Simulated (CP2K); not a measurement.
# GaHClOF (SMILES [OH][Ga]([F])[Cl]) at GFN1-xTB

What is the energy difference between two shapes of GaHClOF at GFN1-xTB? 

The results are computed with CP2K 2026.2.

## (1) The structure to begin with

The species is GaHClOF (5 atoms), meant as a singlet with charge 0. As SMILES, `[OH][Ga]([F])[Cl]`. The coordinates come from a PBE0-D4/def2-TZVP relaxation. This is one conformer, not always the lowest.

Bond lengths: O1–Ga2 1.761 Å, Ga2–F3 1.733 Å, Ga2–Cl4 2.115 Å, O1–H5 0.961 Å. Angles: O1–Ga2–F3 117.4°, O1–Ga2–Cl4 124.1°, F3–Ga2–Cl4 118.5°, Ga2–O1–H5 113.2°.

## (2) A single-point energy at GFN1-xTB

The input, molecule.xyz:

```xyz
5

O     -0.411400    -1.212900     0.567400
Ga     0.024700     0.194000    -0.397200
F     -0.341800     0.143700    -2.089800
Cl     0.960300     1.923100     0.382300
H     -0.182000    -1.121400     1.495800
```

The input, job.inp:

```
&FORCE_EVAL
  METHOD QUICKSTEP
  &DFT
    CHARGE 0
    MULTIPLICITY 1
    &QS
      METHOD XTB
      EPS_DEFAULT 1.0E-10
      &XTB
        GFN_TYPE TBLITE
        &TBLITE
          METHOD GFN1
        &END TBLITE
        CHECK_ATOMIC_CHARGES F
      &END XTB
    &END QS
    &POISSON
      PERIODIC NONE
      POISSON_SOLVER ANALYTIC
    &END POISSON
    &SCF
      SCF_GUESS ATOMIC
      EPS_SCF 1.0E-06
      MAX_SCF 150
      ADDED_MOS 4
      &DIAGONALIZATION
        ALGORITHM STANDARD
      &END DIAGONALIZATION
      &MIXING
        METHOD DIRECT_P_MIXING
        ALPHA 0.4
      &END MIXING
      &SMEAR ON
        METHOD FERMI_DIRAC
        ELECTRONIC_TEMPERATURE [K] 300
      &END SMEAR
    &END SCF
    &PRINT
      &MOMENTS
        PERIODIC F
        REFERENCE COM
        MAX_MOMENT 1
      &END MOMENTS
      &MO ON
        ENERGIES T
        OCCUPATION_NUMBERS T
        NDIGITS 6
        &EACH
          QS_SCF 0
        &END EACH
        ADD_LAST NUMERIC
      &END MO
      &HIRSHFELD OFF
      &END HIRSHFELD
    &END PRINT
  &END DFT
  &SUBSYS
    &CELL
      ABC [angstrom] 9.4 11.1 11.6
      PERIODIC NONE
    &END CELL
    &TOPOLOGY
      COORD_FILE_NAME molecule.xyz
      COORD_FILE_FORMAT XYZ
      &CENTER_COORDINATES
      &END CENTER_COORDINATES
    &END TOPOLOGY
  &END SUBSYS
&END FORCE_EVAL

&GLOBAL
  PROJECT_NAME job
  RUN_TYPE ENERGY
  PRINT_LEVEL MEDIUM
&END GLOBAL
```

Started as:

```bash
$ OMP_NUM_THREADS=1 cp2k.psmp job.inp > job.out
```

The log of the run:

```text
CP2K| version string:                                       CP2K version 2026.2
[...]
 GLOBAL| Method name                                                        CP2K
[...]
 GLOBAL| Run type                                                         ENERGY
[...]
                             - Atoms:                                          5
[...]
                             - Spherical basis functions:                     28
[...]
 Number of electrons:                                                         24
[...]
  *** SCF run converged in    22 steps ***
[...]
  Fermi energy:                                                -0.29232843934376
[...]
 TB_DIPOLE| Moment [Debye]          0.93450558       0.80575843       2.82147636
 TB_DIPOLE| Derivative [a.u.]       0.00000000       0.00000000       0.00000000
[...]
 ENERGY| Total FORCE_EVAL ( QS ) energy [hartree]            -16.079873433893141
[...]
```

Run time: 0.49 s. Hardware: 1 thread of Arm Neoverse N1, shared host; peak memory 0.14 GiB.

## (3) The distorted shape

The input, molecule.xyz:

```xyz
5

O     -0.402922    -1.181309     0.539872
Ga     0.028415     0.195028    -0.409307
F     -0.342159     0.132600    -2.108604
Cl     0.894781     1.907431     0.385889
H     -0.203413    -1.132431     1.494397
```

The input, gas.inp:

```
&FORCE_EVAL
   METHOD Quickstep
   &DFT
      ! Quickstep
      &QS
         METHOD XTB
         EPS_DEFAULT 1.0E-10
         &XTB
            GFN_TYPE TBLITE
            &TBLITE
               METHOD GFN1
            &END TBLITE
            CHECK_ATOMIC_CHARGES F
         &END XTB
      &END QS
      ! cluster boundary conditions
      &POISSON
         PERIODIC NONE
         POISSON_SOLVER ANALYTIC
      &END POISSON
      &SCF
         SCF_GUESS ATOMIC
         EPS_SCF 1.0E-06
         MAX_SCF 150
         ADDED_MOS 4
         &DIAGONALIZATION
            ALGORITHM STANDARD
         &END DIAGONALIZATION
         &MIXING
            METHOD DIRECT_P_MIXING
            ALPHA 0.4
         &END MIXING
         &SMEAR ON
            METHOD FERMI_DIRAC
            ELECTRONIC_TEMPERATURE [K] 300
         &END SMEAR
      &END SCF
      &PRINT
         &MOMENTS
            PERIODIC F
            REFERENCE COM
            MAX_MOMENT 1
         &END MOMENTS
         &MO ON
            ENERGIES T
            OCCUPATION_NUMBERS T
            NDIGITS 6
            &EACH
               QS_SCF 0
            &END EACH
            ADD_LAST NUMERIC
         &END MO
         &HIRSHFELD OFF
         &END HIRSHFELD
      &END PRINT
   &END DFT
   ! structure
   &SUBSYS
      &CELL
         ABC 9.3 11.1 11.6
         PERIODIC NONE
      &END CELL
      &TOPOLOGY
         COORD_FILE_NAME molecule.xyz
         COORD_FILE_FORMAT XYZ
         &CENTER_COORDINATES
         &END CENTER_COORDINATES
      &END TOPOLOGY
   &END SUBSYS
&END FORCE_EVAL
&GLOBAL
   PROJECT gas
   RUN_TYPE ENERGY
   PRINT_LEVEL MEDIUM
&END GLOBAL
```

Started as:

```bash
$ OMP_NUM_THREADS=1 cp2k.psmp -i gas.inp > gas.out 2>&1
```

The log of the run:

```text
CP2K| version string:                                       CP2K version 2026.2
[...]
 GLOBAL| Method name                                                        CP2K
[...]
 GLOBAL| Run type                                                         ENERGY
[...]
                             - Atoms:                                          5
[...]
                             - Spherical basis functions:                     28
[...]
 Number of electrons:                                                         24
[...]
  *** SCF run converged in    35 steps ***
[...]
  Fermi energy:                                                -0.28068431715814
[...]
 TB_DIPOLE| Moment [Debye]          0.94965205       0.76437042       2.95515898
 TB_DIPOLE| Derivative [a.u.]       0.00000000       0.00000000       0.00000000
[...]
 ENERGY| Total FORCE_EVAL ( QS ) energy [hartree]            -16.079657690243629
[...]
```

Run time: 0.51 s. Hardware: 1 thread of Arm Neoverse N1, shared host; peak memory 0.14 GiB.

## (4) Results

At GFN1-xTB:

```
                                                  quantity         value
                                 first shape: total energy  -16.07987 Eh
    first shape: dipole moment (from atomic charges alone)        3.08 D
                                  first shape: HOMO energy     -13.10 eV
                                  first shape: LUMO energy      -7.06 eV
                                first shape: HOMO–LUMO gap       6.05 eV
                             distorted shape: total energy  -16.07966 Eh
distorted shape: dipole moment (from atomic charges alone)        3.20 D
                              distorted shape: HOMO energy     -13.09 eV
                              distorted shape: LUMO energy      -6.74 eV
                            distorted shape: HOMO–LUMO gap       6.34 eV
                    energy change with the atoms displaced      0.006 eV
```

What this shows: With the atoms displaced the energy rises by 0.01 eV (0.6 kJ/mol). The first shape isn't relaxed at this level, so the change isn't measured from a minimum. The dipole (first shape) comes from point charges on the atoms alone, without atomic dipoles, so it is partial. The dipole (distorted shape) comes from point charges on the atoms alone, without atomic dipoles, so it is partial.
